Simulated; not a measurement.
This script for vertical spin-state energies of C3H6BrCl, SMILES CC(Br)CCl with the program, Python API holds a mistake.

Script `spin_c3h6brcl.py`:
```python
# -*- coding: utf-8 -*-
"""Vertical spin-state energies of C3H6BrCl."""

import dft as az


def main():
    mol = (
        az.Crystal.molecule()
        .atom("C", (-1.2082, -0.3438, 0.3754))
        .atom("C", (-0.14, 0.4123, -0.3986))
        .atom("Br", (-0.1731, 2.2978, 0.1346))
        .atom("C", (1.2707, -0.1565, -0.2693))
        .atom("Cl", (1.8299, -0.3429, 1.4139))
        .atom("H", (-1.0714, -0.2688, 1.4593))
        .atom("H", (-1.2045, -1.4043, 0.103))
        .atom("H", (-2.2047, 0.0524, 0.1492))
        .atom("H", (-0.4132, 0.4314, -1.4595))
        .atom("H", (2.0019, 0.4744, -0.7852))
        .atom("H", (1.3126, -1.1519, -0.7228))
    )

    base = (
        mol
        .basis(gaussian="def2-SVPD")
        .functional("b3lyp")
    )
    found = {}
    for unpaired in [0, 2]:
        summary = base.spin("collinear", total=unpaired).run().report
        s = unpaired / 2
        found[unpaired] = summary["free_energy_ev"]
        print(f"2S+1 = {unpaired + 1}: E = {found[unpaired]:.5f} eV, <S^2> = {abs(summary['mean_field']['state']['spin_squared']):.3f} (pure state {s * (s + 1):.2f})")
    lowest = min(found, key=found.get)
    for unpaired, e in found.items():
        print(f"multiplicity {unpaired + 1}: {(e - found[lowest]):.3f} eV above the lowest")


if __name__ == "__main__":
    main()
```

Output of `python spin_c3h6brcl.py`:
```text
Traceback (most recent call last):
  File "spin_c3h6brcl.py", line 40, in <module>
    main()
    ~~~~^^
  File "spin_c3h6brcl.py", line 25, in main
    .basis(gaussian="def2-SVPD")
     ^^^^^
AttributeError: 'Crystal' object has no attribute 'basis'
```

What is wrong, and how is it mended?

The fault: settings are called on the crystal, without .calculation(). The correction:

```diff
--- before
+++ after
@@ -23,3 +23,3 @@
     base = (
-        mol
+        mol.calculation()
         .basis(gaussian="def2-SVPD")
```

With that change:

Running `python spin_c3h6brcl.py` prints:
```text
2S+1 = 1: E = -85765.11345 eV, <S^2> = 0.000 (pure state 0.00)
2S+1 = 3: E = -85759.56528 eV, <S^2> = 2.004 (pure state 2.00)
multiplicity 1: 0.000 eV above the lowest
multiplicity 3: 5.548 eV above the lowest
```

Caveats:
- Total energies depend on the basis set; only differences at equal settings carry meaning.
- The geometry is a force-field or estimated start, not a minimum of this method, and the basis set is short of its limit. All parts are taken at fixed geometry, without zero-point energy.
- b3lyp holds the VWN-RPA fit, as in Gaussian; the form of ORCA and Turbomole is b3lyp5.
- Timing: 2.4 min on 1 thread of Arm Neoverse V1 (shared host), peak memory 1.1 GiB.
